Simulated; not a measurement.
# TiW2C3: what a guessed cell relaxes into, part 2 of 3

Where does this trial cell of TiW2C3 go when cell and atoms are let free?

DFT PBE, scalar-relativistic, plane waves, PAW. Earlier steps stand in the parts before.

## (3) A loose first relaxation

input.yaml reads:

```yaml
crystal:
  lattice:
    - [5.63610317, 0.0, 0.0]
    - [-2.81805158, 4.88100852, 0.0]
    - [0.0, 0.0, 3.17574839]
  atoms:
    - { symbol: Ti, position: [0.0, 0.0, 0.0] }
    - { symbol: W, position: [0.66666667, 0.33333333, 0.0] }
    - { symbol: W, position: [0.33333333, 0.66666667, 0.0] }
    - { symbol: C, position: [0.0, 0.66666667, 0.5] }
    - { symbol: C, position: [0.66666667, 0.0, 0.5] }
    - { symbol: C, position: [0.33333333, 0.33333333, 0.5] }
basis:
  ecutwfc: 420
kpoints:
  mp_grid: { grid: [6, 6, 6] }
hamiltonian:
  xc: pbe
scf:
  occupations: { method: gaussian, width: 0.1 }
  lower_state_search: "off"
output:
  forces: true
  stress: true
  eigenvalues: true
relax:
  adjacent_minimum: "off"
  f_tol: 0.04
  max_steps: 70
  cell: { stress_tol: 0.4 }
```

The run is started by

```
$ dft run input.yaml --threads 1 --pin off --max-ram 2560MiB --backend cpu --events-out ev --progress --plain --runs-dir out
```

The log of the run:

```text
Warning: RAYON_NUM_THREADS=1 ignored (pool sized by the plan → 1); use --threads N
Engine: dft, x86_64-unknown-linux-gnu
Pseudopotentials: kind: paw
Pseudopotential: Ti, paw, valence charge 12, recommended cutoff 420 eV (normal), Ti.paw
Pseudopotential: W, paw, valence charge 14, recommended cutoff 420 eV (normal), W.paw
Pseudopotential: C, paw, valence charge 4, recommended cutoff 420 eV (normal), C.paw
Functional definition: PBE
  parameter kappa = 0.804
  parameter beta = 0.06672455060314922
  exchange = pbe_x(kappa = kappa, mu = beta*pi^2/3)
  correlation = pbe_c(beta = beta)
Crystal: 6 atoms, lattice volume = 87.364 Å³
Basis set: ecut = 420 eV, 1751 PW (Γ), exchange–correlation on 80×80×48 points (8 copies of the dense FFT grid, shifted against one another)
Bands: 32, of which v1, the nominal top of the filled ones, is band 26 counted from 1 (25 counted from 0)
Symmetry: 12 space group operations
Space group: P-62m (ITA 189), of the structure as read, at distance tolerance 4.4e-5 Å
k-points: 28 of 216 (time reversal used)
Non-local potential: Ti, projectors of the file, l = 0: 3, l = 1: 2, l = 2: 3, l = 3: 1
Non-local potential: W, projectors of the file, l = 0: 3, l = 1: 2, l = 2: 2, l = 3: 1
Non-local potential: C, projectors of the file, l = 0: 2, l = 1: 2, l = 2: 1
PAW form: soft (Blöchl's): semilocal exchange-correlation on the pseudo side does not see the compensation charge
PAW one-centre angular grid: Ti, 590 points (default); XC on 64 Gauss nodes
PAW one-centre angular grid: W, 590 points (default); XC on 64 Gauss nodes
PAW one-centre angular grid: C, 110 points (default); XC on 64 Gauss nodes
Initial density: superposition of atomic densities (neutral atoms: chi_scale 0, normalization atom), corrected by the library's trained network
Initial wavefunctions: pseudopotential atomic-orbital guess
Functional: x = pbe(κ = 0.804, μ = 0.2195149727645171), c = pbe(β = 0.06672455060314922)
SCF iter   1: F=—  HF=-24017.298330 eV  |F-HF|=—  |Δ(HF+E_count)|=         —  Δρ=6.40e-3  dr2=3.76e-2  ethr=1.77e-3  ⟨swp⟩=4.2  Hψ=3508  notcnv=0
preconditioner: auto → Kerker (q_TF=auto, 2.502 Å⁻¹)  [metal: Δε(μ)=0.035 eV  Ē_g=5.604 eV  σ=0.100 eV  W_gap=0.19  n_scr=26 (ndim 8)  ℏωp=21.0 eV  f_vac=0.000  D(μ)=7.22/eV (n_scr^D=74)]
SCF iter   2: F=—  HF=-24017.298176 eV  |F-HF|=—  |Δ(HF+E_count)|=   1.54e-4  Δρ=3.32e-3  dr2=8.58e-3  ethr=7.24e-5  ⟨swp⟩=1.0  Hψ=1120  notcnv=0
SCF iter   3: F=—  HF=-24017.299506 eV  |F-HF|=—  |Δ(HF+E_count)|=   1.33e-3  Δρ=6.88e-4  dr2=3.66e-4  ethr=1.65e-5  ⟨swp⟩=2.4  Hψ=1158  notcnv=0
SCF iter   4: F=—  HF=-24017.299583 eV  |F-HF|=—  |Δ(HF+E_count)|=   7.76e-5  Δρ=1.43e-4  dr2=1.91e-5  ethr=7.03e-7  ⟨swp⟩=2.3  Hψ=1199  notcnv=0
SCF iter   5: F=—  HF=-24017.299585 eV  |F-HF|=—  |Δ(HF+E_count)|=   2.02e-6  Δρ=4.18e-5  dr2=1.25e-6  ethr=3.67e-8  ⟨swp⟩=2.0  Hψ=1154  notcnv=0
SCF iter   6: F=-24017.299585 eV  HF=-24017.299586 eV  |F-HF|=2.56e-8  |Δ(HF+E_count)|=   3.22e-7  Δρ=8.48e-6  dr2=5.75e-8  ethr=1.92e-10  ⟨swp⟩=9.2  Hψ=3790  notcnv=0
SCF 1 converged in 6 iterations: F = -24017.299585 eV  dr2 = 5.75e-8
relax step   1: F+E_penalty+E_count = -24017.29958549 eV  Δ(F+E_penalty+E_count) = +0.000e0 eV  max|allowed force component| = 9.840e-1 eV/Å  Δτ_max = 0.0000 Å  P = -51.967 GPa  Ω = 87.364 Å³  (6 SCF iters, dr2 threshold 1.00e-7 eV, accepted)
Crystal: 6 atoms, lattice volume = 77.134 Å³
Basis set: ecut = 420 eV, 1529 PW (Γ), exchange–correlation on 80×80×48 points (8 copies of the dense FFT grid, shifted against one another)
Initial density: handed on by an earlier stage of this run
Initial wavefunctions: those handed on with the density
iter 1 solved again at ethr=2.08e-3 eV; its pass at ethr=3.10e-3 eV (dr2=1.08e0 eV) is discarded
SCF iter   1: F=—  HF=-24020.663411 eV  |F-HF|=—  |Δ(HF+E_count)|=         —  Δρ=2.71e-2  dr2=1.09e0  ethr=2.08e-3  ⟨swp⟩=1.0  Hψ=5255  notcnv=0
preconditioner: auto → Kerker (q_TF=auto, 2.555 Å⁻¹)  [metal: Δε(μ)=0.072 eV  Ē_g=6.370 eV  σ=0.100 eV  W_gap=0.38  n_scr=26 (ndim 8)  ℏωp=22.4 eV  f_vac=0.000  D(μ)=5.37/eV (n_scr^D=68)]
SCF iter   2: F=—  HF=-24020.516000 eV  |F-HF|=—  |Δ(HF+E_count)|=   1.47e-1  Δρ=9.22e-3  dr2=1.61e-1  ethr=2.08e-3  ⟨swp⟩=2.0  Hψ=1197  notcnv=0
SCF iter   3: F=—  HF=-24020.493187 eV  |F-HF|=—  |Δ(HF+E_count)|=   2.28e-2  Δρ=2.30e-3  dr2=1.08e-2  ethr=3.10e-4  ⟨swp⟩=2.1  Hψ=1235  notcnv=0  defer=5
SCF iter   4: F=—  HF=-24020.491975 eV  |F-HF|=—  |Δ(HF+E_count)|=   1.21e-3  Δρ=5.03e-4  dr2=3.27e-4  ethr=2.07e-5  ⟨swp⟩=1.9  Hψ=1026  notcnv=0  defer=7
SCF iter   5: F=—  HF=-24020.491960 eV  |F-HF|=—  |Δ(HF+E_count)|=   1.57e-5  Δρ=1.41e-4  dr2=1.56e-5  ethr=6.28e-7  ⟨swp⟩=2.0  Hψ=1197  notcnv=0  defer=6
SCF iter   6: F=—  HF=-24020.491961 eV  |F-HF|=—  |Δ(HF+E_count)|=   1.64e-6  Δρ=3.04e-5  dr2=7.41e-7  ethr=3.01e-8  ⟨swp⟩=2.0  Hψ=1298  notcnv=0  defer=7
SCF iter   7: F=-24020.491961 eV  HF=-24020.491961 eV  |F-HF|=2.69e-8  |Δ(HF+E_count)|=   8.54e-8  Δρ=6.63e-6  dr2=5.40e-8  ethr=1.15e-9  ⟨swp⟩=8.1  Hψ=3752  notcnv=0
SCF 2 converged in 7 iterations: F = -24020.491961 eV  dr2 = 5.40e-8
relax step   2: F+E_penalty+E_count = -24020.49196124 eV  Δ(F+E_penalty+E_count) = -3.192e0 eV  max|allowed force component| = 7.058e-1 eV/Å  Δτ_max = 0.0281 Å  P = -41.539 GPa  Ω = 77.134 Å³  energy of the carried Pulay correction = +1.232e-2 eV  (7 SCF iters, dr2 threshold 6.00e-7 eV, accepted)
Crystal: 6 atoms, lattice volume = 67.854 Å³
Basis set: ecut = 420 eV, 1299 PW (Γ), exchange–correlation on 80×80×48 points (8 copies of the dense FFT grid, shifted against one another)
iter 1 solved again at ethr=1.72e-3 eV; its pass at ethr=3.10e-3 eV (dr2=8.92e-1 eV) is discarded
SCF iter   1: F=—  HF=-24022.559725 eV  |F-HF|=—  |Δ(HF+E_count)|=         —  Δρ=2.85e-2  dr2=9.00e-1  ethr=1.72e-3  ⟨swp⟩=1.1  Hψ=5275  notcnv=0
preconditioner: auto → Kerker (q_TF=auto, 2.610 Å⁻¹)  [metal: Δε(μ)=0.026 eV  Ē_g=7.150 eV  σ=0.100 eV  W_gap=0.15  n_scr=26 (ndim 8)  ℏωp=23.9 eV  f_vac=0.000  D(μ)=4.03/eV (n_scr^D=44)]
SCF iter   2: F=—  HF=-24022.418555 eV  |F-HF|=—  |Δ(HF+E_count)|=   1.41e-1  Δρ=1.15e-2  dr2=1.67e-1  ethr=1.72e-3  ⟨swp⟩=2.2  Hψ=1275  notcnv=0
SCF iter   3: F=—  HF=-24022.387128 eV  |F-HF|=—  |Δ(HF+E_count)|=   3.14e-2  Δρ=2.05e-3  dr2=5.17e-3  ethr=3.21e-4  ⟨swp⟩=2.1  Hψ=1333  notcnv=0  defer=1
SCF iter   4: F=—  HF=-24022.386294 eV  |F-HF|=—  |Δ(HF+E_count)|=   8.34e-4  Δρ=3.97e-4  dr2=1.25e-4  ethr=9.94e-6  ⟨swp⟩=2.3  Hψ=1271  notcnv=0  defer=1
SCF iter   5: F=—  HF=-24022.386308 eV  |F-HF|=—  |Δ(HF+E_count)|=   1.37e-5  Δρ=1.02e-4  dr2=6.14e-6  ethr=2.40e-7  ⟨swp⟩=2.1  Hψ=1227  notcnv=0  defer=1
SCF iter   6: F=-24022.386309 eV  HF=-24022.386309 eV  |F-HF|=1.26e-7  |Δ(HF+E_count)|=   1.05e-6  Δρ=2.45e-5  dr2=4.39e-7  ethr=1.15e-9  ⟨swp⟩=9.0  Hψ=4163  notcnv=0
SCF 3 converged in 6 iterations: F = -24022.386309 eV  dr2 = 4.39e-7
relax step   3: F+E_penalty+E_count = -24022.38630853 eV  Δ(F+E_penalty+E_count) = -1.894e0 eV  max|allowed force component| = 2.143e-1 eV/Å  Δτ_max = 0.0240 Å  P = -17.938 GPa  Ω = 67.854 Å³  energy of the carried Pulay correction = +2.491e-2 eV  (6 SCF iters, dr2 threshold 6.00e-7 eV, accepted)
Crystal: 6 atoms, lattice volume = 62.567 Å³
Basis set: ecut = 420 eV, 1251 PW (Γ), exchange–correlation on 80×80×48 points (8 copies of the dense FFT grid, shifted against one another)
iter 1 solved again at ethr=5.65e-4 eV; its pass at ethr=3.10e-3 eV (dr2=2.94e-1 eV) is discarded
SCF iter   1: F=—  HF=-24022.680022 eV  |F-HF|=—  |Δ(HF+E_count)|=         —  Δρ=1.71e-2  dr2=2.98e-1  ethr=5.65e-4  ⟨swp⟩=1.1  Hψ=5194  notcnv=0
preconditioner: auto → Kerker (q_TF=auto, 2.645 Å⁻¹)  [metal: Δε(μ)=0.055 eV  Ē_g=7.603 eV  σ=0.100 eV  W_gap=0.30  n_scr=14 (ndim 8)  ℏωp=24.8 eV  f_vac=0.000  D(μ)=3.50/eV (n_scr^D=32)]
SCF iter   2: F=—  HF=-24022.635467 eV  |F-HF|=—  |Δ(HF+E_count)|=   4.46e-2  Δρ=7.35e-3  dr2=6.46e-2  ethr=5.65e-4  ⟨swp⟩=2.2  Hψ=1268  notcnv=0
SCF iter   3: F=—  HF=-24022.623768 eV  |F-HF|=—  |Δ(HF+E_count)|=   1.17e-2  Δρ=1.28e-3  dr2=2.42e-3  ethr=1.24e-4  ⟨swp⟩=2.0  Hψ=1137  notcnv=0
SCF iter   4: F=—  HF=-24022.623402 eV  |F-HF|=—  |Δ(HF+E_count)|=   3.66e-4  Δρ=2.34e-4  dr2=3.39e-5  ethr=4.65e-6  ⟨swp⟩=2.2  Hψ=1178  notcnv=0
SCF iter   5: F=—  HF=-24022.623404 eV  |F-HF|=—  |Δ(HF+E_count)|=   2.58e-6  Δρ=5.31e-5  dr2=1.47e-6  ethr=6.52e-8  ⟨swp⟩=2.1  Hψ=1279  notcnv=0
SCF iter   6: F=-24022.623404 eV  HF=-24022.623404 eV  |F-HF|=7.19e-8  |Δ(HF+E_count)|=   2.48e-7  Δρ=1.43e-5  dr2=1.34e-7  ethr=1.15e-9  ⟨swp⟩=7.4  Hψ=3811  notcnv=0
SCF 4 converged in 6 iterations: F = -24022.623404 eV  dr2 = 1.34e-7
relax step   4: F+E_penalty+E_count = -24022.62340434 eV  Δ(F+E_penalty+E_count) = -2.371e-1 eV  max|allowed force component| = 1.148e-1 eV/Å  Δτ_max = 0.0003 Å  P = +4.977 GPa  Ω = 62.567 Å³  energy of the carried Pulay correction = +3.278e-2 eV  (6 SCF iters, dr2 threshold 6.00e-7 eV, accepted)
Crystal: 6 atoms, lattice volume = 63.654 Å³
Basis set: ecut = 420 eV, 1275 PW (Γ), exchange–correlation on 80×80×48 points (8 copies of the dense FFT grid, shifted against one another)
iter 1 solved again at ethr=1.83e-5 eV; its pass at ethr=3.10e-3 eV (dr2=9.54e-3 eV) is discarded
SCF iter   1: F=—  HF=-24022.633036 eV  |F-HF|=—  |Δ(HF+E_count)|=         —  Δρ=3.31e-3  dr2=1.06e-2  ethr=1.83e-5  ⟨swp⟩=1.9  Hψ=4802  notcnv=0
preconditioner: auto → Kerker (q_TF=auto, 2.638 Å⁻¹)  [metal: Δε(μ)=0.070 eV  Ē_g=7.493 eV  σ=0.100 eV  W_gap=0.36  n_scr=14 (ndim 8)  ℏωp=24.6 eV  f_vac=0.000  D(μ)=3.07/eV (n_scr^D=32)]
SCF iter   2: F=—  HF=-24022.631560 eV  |F-HF|=—  |Δ(HF+E_count)|=   1.48e-3  Δρ=1.83e-3  dr2=3.49e-3  ethr=1.83e-5  ⟨swp⟩=1.0  Hψ=896  notcnv=0
SCF iter   3: F=—  HF=-24022.630711 eV  |F-HF|=—  |Δ(HF+E_count)|=   8.49e-4  Δρ=3.18e-4  dr2=9.90e-5  ethr=6.70e-6  ⟨swp⟩=2.4  Hψ=1191  notcnv=0
SCF iter   4: F=—  HF=-24022.630700 eV  |F-HF|=—  |Δ(HF+E_count)|=   1.05e-5  Δρ=9.13e-5  dr2=4.02e-6  ethr=1.90e-7  ⟨swp⟩=2.1  Hψ=1240  notcnv=0
iter 5 did not close the SCF: its close was put off for the readings that it lacked (scf_convergence_deferred on its scf_iter line)
SCF iter   5: F=-24022.630700 eV  HF=-24022.630700 eV  |F-HF|=5.29e-8  |Δ(HF+E_count)|=   1.47e-8  Δρ=1.96e-5  dr2=1.91e-7  ethr=7.73e-9  ⟨swp⟩=2.3  Hψ=1334  notcnv=0
SCF iter   6: F=-24022.630700 eV  HF=-24022.630700 eV  |F-HF|=1.02e-8  |Δ(HF+E_count)|=   1.86e-8  Δρ=5.30e-6  dr2=1.93e-8  ethr=3.67e-10  ⟨swp⟩=3.0  Hψ=3610  notcnv=0
the search or the solves at the SCF's close seem to have found levels that the self-consistency loop had missed (the run counts 1). By its estimate they hold under 1e-12 electrons; where the run keeps them, the occupations were computed again with them
SCF 5 converged in 6 iterations: F = -24022.630700 eV  dr2 = 1.93e-8
relax step   5: F+E_penalty+E_count = -24022.63070017 eV  Δ(F+E_penalty+E_count) = -7.296e-3 eV  max|allowed force component| = 4.014e-2 eV/Å  Δτ_max = 0.0033 Å  P = +0.345 GPa  Ω = 63.654 Å³  energy of the carried Pulay correction = +3.112e-2 eV  (6 SCF iters, dr2 threshold 6.00e-7 eV, accepted)
Crystal: 6 atoms, lattice volume = 63.581 Å³
iter 1 solved again at ethr=8.01e-6 eV; its pass at ethr=3.10e-3 eV (dr2=4.17e-3 eV) is discarded
SCF iter   1: F=—  HF=-24022.644108 eV  |F-HF|=—  |Δ(HF+E_count)|=         —  Δρ=2.19e-3  dr2=4.24e-3  ethr=8.01e-6  ⟨swp⟩=1.6  Hψ=4580  notcnv=0
preconditioner: auto → Kerker (q_TF=auto, 2.638 Å⁻¹)  [metal: Δε(μ)=0.059 eV  Ē_g=7.472 eV  σ=0.100 eV  W_gap=0.32  n_scr=14 (ndim 8)  ℏωp=24.6 eV  f_vac=0.000  D(μ)=3.47/eV (n_scr^D=32)]
SCF iter   2: F=—  HF=-24022.643330 eV  |F-HF|=—  |Δ(HF+E_count)|=   7.78e-4  Δρ=1.06e-3  dr2=1.05e-3  ethr=8.01e-6  ⟨swp⟩=1.7  Hψ=972  notcnv=0
SCF iter   3: F=—  HF=-24022.642998 eV  |F-HF|=—  |Δ(HF+E_count)|=   3.33e-4  Δρ=2.39e-4  dr2=5.96e-5  ethr=2.01e-6  ⟨swp⟩=2.4  Hψ=1196  notcnv=0
SCF iter   4: F=—  HF=-24022.642985 eV  |F-HF|=—  |Δ(HF+E_count)|=   1.27e-5  Δρ=5.58e-5  dr2=1.40e-6  ethr=1.15e-7  ⟨swp⟩=2.0  Hψ=1168  notcnv=0
iter 5 did not close the SCF: its close was put off for the readings that it lacked (scf_convergence_deferred on its scf_iter line)
SCF iter   5: F=-24022.642985 eV  HF=-24022.642985 eV  |F-HF|=4.53e-9  |Δ(HF+E_count)|=   4.32e-8  Δρ=8.08e-6  dr2=2.18e-8  ethr=2.68e-9  ⟨swp⟩=2.0  Hψ=1295  notcnv=0
SCF iter   6: F=-24022.642985 eV  HF=-24022.642985 eV  |F-HF|=8.73e-11  |Δ(HF+E_count)|=   1.11e-8  Δρ=1.44e-6  dr2=7.50e-10  ethr=4.19e-11  ⟨swp⟩=2.1  Hψ=2867  notcnv=0
SCF 6 converged in 6 iterations: F = -24022.642985 eV  dr2 = 7.50e-10
relax step   6: F+E_penalty+E_count = -24022.64298487 eV  Δ(F+E_penalty+E_count) = -1.228e-2 eV  max|allowed force component| = 1.348e-2 eV/Å  Δτ_max = 0.0000 Å  P = +0.005 GPa  Ω = 63.581 Å³  energy of the carried Pulay correction = +3.123e-2 eV  (6 SCF iters, dr2 threshold 6.00e-7 eV, accepted)
Basis set: ecut = 420 eV, 1275 PW (Γ), exchange–correlation on 72×72×40 points (8 copies of the dense FFT grid, shifted against one another)
Initial wavefunctions: pseudopotential atomic-orbital guess (no wavefunctions were taken with the density)
iter 1 solved again at ethr=1.15e-7 eV; its pass at ethr=3.10e-3 eV (dr2=5.99e-5 eV) is discarded
SCF iter   1: F=—  HF=-24022.631167 eV  |F-HF|=—  |Δ(HF+E_count)|=         —  Δρ=6.78e-4  dr2=4.24e-5  ethr=1.15e-7  ⟨swp⟩=3.0  Hψ=5704  notcnv=0
preconditioner: auto → Kerker (q_TF=auto, 2.638 Å⁻¹)  [metal: Δε(μ)=0.034 eV  Ē_g=7.484 eV  σ=0.100 eV  W_gap=0.19  n_scr=14 (ndim 8)  ℏωp=24.6 eV  f_vac=0.000  D(μ)=3.38/eV (n_scr^D=32)]
SCF iter   2: F=—  HF=-24022.631193 eV  |F-HF|=—  |Δ(HF+E_count)|=   2.64e-5  Δρ=3.62e-4  dr2=1.06e-5  ethr=8.15e-8  ⟨swp⟩=2.0  Hψ=1270  notcnv=0
SCF iter   3: F=—  HF=-24022.631207 eV  |F-HF|=—  |Δ(HF+E_count)|=   1.42e-5  Δρ=2.73e-5  dr2=7.75e-8  ethr=2.04e-8  ⟨swp⟩=2.6  Hψ=1673  notcnv=0
SCF iter   4: F=—  HF=-24022.631214 eV  |F-HF|=—  |Δ(HF+E_count)|=   6.97e-6  Δρ=3.18e-6  dr2=3.54e-9  ethr=1.49e-10  ⟨swp⟩=2.1  Hψ=1375  notcnv=0
iter 5 did not close the SCF: its close was put off for the readings that it lacked (scf_convergence_deferred on its scf_iter line)
SCF iter   5: F=-24022.631214 eV  HF=-24022.631214 eV  |F-HF|=7.64e-11  |Δ(HF+E_count)|=  7.64e-11  Δρ=4.74e-7  dr2=1.58e-10  ethr=6.82e-12  ⟨swp⟩=2.2  Hψ=1225  notcnv=0
SCF iter   6: F=-24022.631214 eV  HF=-24022.631214 eV  |F-HF|=1.46e-11  |Δ(HF+E_count)|=  2.91e-11  Δρ=1.37e-7  dr2=1.06e-11  ethr=1.00e-12  ⟨swp⟩=2.2  Hψ=2558  notcnv=0
SCF 7 converged in 6 iterations: F = -24022.631214 eV  dr2 = 1.06e-11
relax step   7: F+E_penalty+E_count = -24022.63121424 eV  Δ(F+E_penalty+E_count) = +1.177e-2 eV  max|allowed force component| = 1.286e-2 eV/Å  Δτ_max = 0.0000 Å  P = -0.199 GPa  Ω = 63.581 Å³  stress off target by 3.25e-1 GPa  SCF on the basis re-selected at this cell (its energy is not comparable with the rows above)  (6 SCF iters)
basis re-selected at this cell: Δ(F+E_penalty+E_count) = +1.177e-2 eV, ΔP = -0.204 GPa vs the last step (what re-selecting the basis moved, of the pressure what is left beyond the Pulay correction that the steps carried, after the strain that the cell walked since its last selection, with what the two solves' SCF thresholds leave and, on support functions, any second-order correction that the steps lacked; it is no measure of the basis error at this ecutwfc). The dense FFT grid was sized anew with the basis: this SCF ran on 36×36×20 points, the steps before it on 40×40×24, so part of this shift can come from that change (see relax.cell in the input reference). This SCF's stress stands 3.25e-1 GPa from its target on what of the cell is left free (relax.cell.stress_tol is 4.00e-1 GPa) and its largest allowed force component is 1.29e-2 eV/Å (relax.f_tol is 4.00e-2 eV/Å): within both
SCF converged after 6 iterations
Free energy (F): -24022.631214 eV
Harris-Foulkes:  -24022.631214 eV  (|F-HF|=1.46e-11)
Internal energy: -24022.614349 eV  (E = F + TS)
E sigma→0 (E₀):  -24022.622782 eV
Entropy (-TS):   -0.016865 eV (-2.811 meV/atom)
Fermi energy:    17.841384 eV
--- Per-component energies (eV) ---
  E_band       = -259.722783
  E_kinetic    = 1442.887472
  E_local      = -2204.794148  (includes V_loc(G=0)·N_el)
  E_nonlocal   = 84.990992
  E_hartree    = 818.802816
  E_xc         = -778.595741
  E_vxc        = -782.470172  (∫ρ·V_xc dr)
  E_paw        = -18467.966949  (= ΣΔE_a)
  E_vpaw       = -437.942562  (= ΣTr[D̂ρ^β])
  E_aug_tail   = 0.000016  (compensation charges beyond the density's cutoff)
  E_ewald      = -4917.938806
  E_smearing   = -0.016865  (= −TS)
  E_closure    = -0.000000  (closes the sum)
  Σ components = -24022.631214   (vs F -24022.631214, Δ=0.00e0)
--- Forces (eV/Å), atoms counted from 1 ---
  atom   1  Ti    -0.00000000    -0.00000000    -0.00000000
  atom   2  W     -0.00000000    -0.00000000     0.00000000
  atom   3  W      0.00000000     0.00000000    -0.00000000
  atom   4  C      0.00643118    -0.01113913    -0.00000000
  atom   5  C     -0.01286236     0.00000000    -0.00000000
  atom   6  C      0.00643118     0.01113913     0.00000000
  max |Σ_I F_I| component: 9.71e-17 eV/Å
--- Stress (GPa, compression-positive) ---
       -0.136444      -0.000000      -0.000000
       -0.000000      -0.136444       0.000000
       -0.000000       0.000000      -0.324933
  P = ⅓ Tr σ = -0.1993 GPa (-1.993 kbar)
--- Band table (eV; the first three rows and the last of 28) ---
  k-point 0: bands = ["-55.9053", "-55.8687", "-38.2240", "-20.4018", "-20.4018", "-20.0738", "-20.0738", "-19.8271", "-19.7542", "-14.6087", "-14.6087", "-14.1070", "4.3387", "8.0571", "8.0571", "11.4655", "13.1035", "13.7855", "13.7855", "15.3115", "15.4180", "15.4180", "15.4326", "15.4326", "18.7020", "19.3793", "19.3793", "19.4622", "19.4622", "20.0991", "20.4473", "21.3471"]
  k-point 1: bands = ["-55.8943", "-55.8579", "-38.2088", "-20.3754", "-20.3754", "-20.0525", "-20.0525", "-20.0265", "-19.9420", "-14.5911", "-14.5911", "-14.2379", "4.9710", "8.0029", "8.0029", "12.5222", "13.1620", "13.1620", "13.6630", "14.7116", "14.7116", "14.8205", "15.5684", "15.5684", "18.1747", "18.1747", "18.9750", "20.0955", "20.0955", "20.5305", "20.7912", "21.8414"]
  k-point 2: bands = ["-55.8721", "-55.8362", "-38.1781", "-20.4090", "-20.3223", "-20.3223", "-20.3036", "-20.0096", "-20.0096", "-14.5557", "-14.5557", "-14.4933", "6.5874", "7.8300", "7.8300", "12.1163", "12.1452", "12.1452", "13.6063", "13.6063", "15.0012", "16.0074", "16.1460", "16.1460", "18.0096", "18.0096", "18.7303", "18.7303", "20.7141", "21.6258", "21.6588", "23.1048"]
  k-point 27: bands = ["-55.8431", "-55.8431", "-38.1630", "-20.5353", "-20.5353", "-20.3322", "-20.1442", "-20.1442", "-19.9438", "-14.6193", "-14.5397", "-14.5397", "7.3017", "7.7528", "7.7528", "12.0659", "12.0659", "12.4685", "14.1074", "14.5362", "14.5362", "14.9003", "15.7701", "15.7701", "17.3632", "17.3832", "17.3832", "20.6398", "20.7899", "20.7899", "22.6870", "23.1744"]
--- Relaxed structure (6 steps of the walk, 6 accepted, 1 SCFs on fresh bases) ---
  F+E_penalty+E_count = -24022.63121424 eV   max|allowed force component| = 1.286e-2 eV/Å   (the final SCF, on the basis selected at the relaxed cell)
  cell:  # Å, volume = 63.5812 Å³
    - [5.107110202079323, -2.615806807788682e-9, -1.1084603389803668e-26]
    - [-2.553555098774306, 4.422887176235275, 1.8742188688788644e-17]
    - [-5.130708501284576e-34, 1.219429863116259e-17, 2.814798688772998]
  atoms:
    - { symbol: Ti, position: [-5.60978888844004e-19, -2.4989250476843086e-19, 2.5037023433006233e-34] }
    - { symbol: W, position: [0.6666666666666666, 0.33333333333333337, 0.0] }
    - { symbol: W, position: [0.3333333333333334, 0.6666666666666669, 0.0] }
    - { symbol: C, position: [-6.892725350011223e-19, 0.6579726261509856, 0.5] }
    - { symbol: C, position: [0.6579726261509855, -1.970541026930637e-19, 0.5] }
    - { symbol: C, position: [0.3420273738490145, 0.34202737384901455, 0.5] }
```

Wall time 25 s (1 thread of Intel Xeon 6975P-C (Granite Rapids), shared host); peak memory 0.41 GiB.

Relaxation path:

```csv
step,energy from step 1 (eV/cell),largest force component (eV/Å),pressure (GPa),volume (Å³)
1,0.0000,0.9840,-51.97,87.36
2,-3.1924,0.7058,-41.54,77.13
3,-5.0867,0.2143,-17.94,67.85
4,-5.3238,0.1148,4.98,62.57
5,-5.3311,0.0401,0.34,63.65
6,-5.3434,0.0135,0.00,63.58
7,-5.3316,0.0129,-0.20,63.58
```

Step 1 is the start. Step 7 repeats the geometry before it on a plane-wave basis chosen anew for that cell, so its energy need not be comparable with the rows above.

|  | before | after | change |
| --- | --- | --- | --- |
| a (Å) | 5.636 | 5.107 | -9.4 % |
| b (Å) | 5.636 | 5.107 | -9.4 % |
| c (Å) | 3.176 | 2.815 | -11.4 % |
| volume (Å³/atom) | 14.56 | 10.60 | -27.2 % |
| shortest distance (Å) | 2.460 | 2.192 | -10.9 % |
| space group (0.01 Å) | P-62m | P-62m | same |

The run keeps the 12 symmetry operations of the start, so it could not have lowered the symmetry.

(Continued in part 3 of 3.)
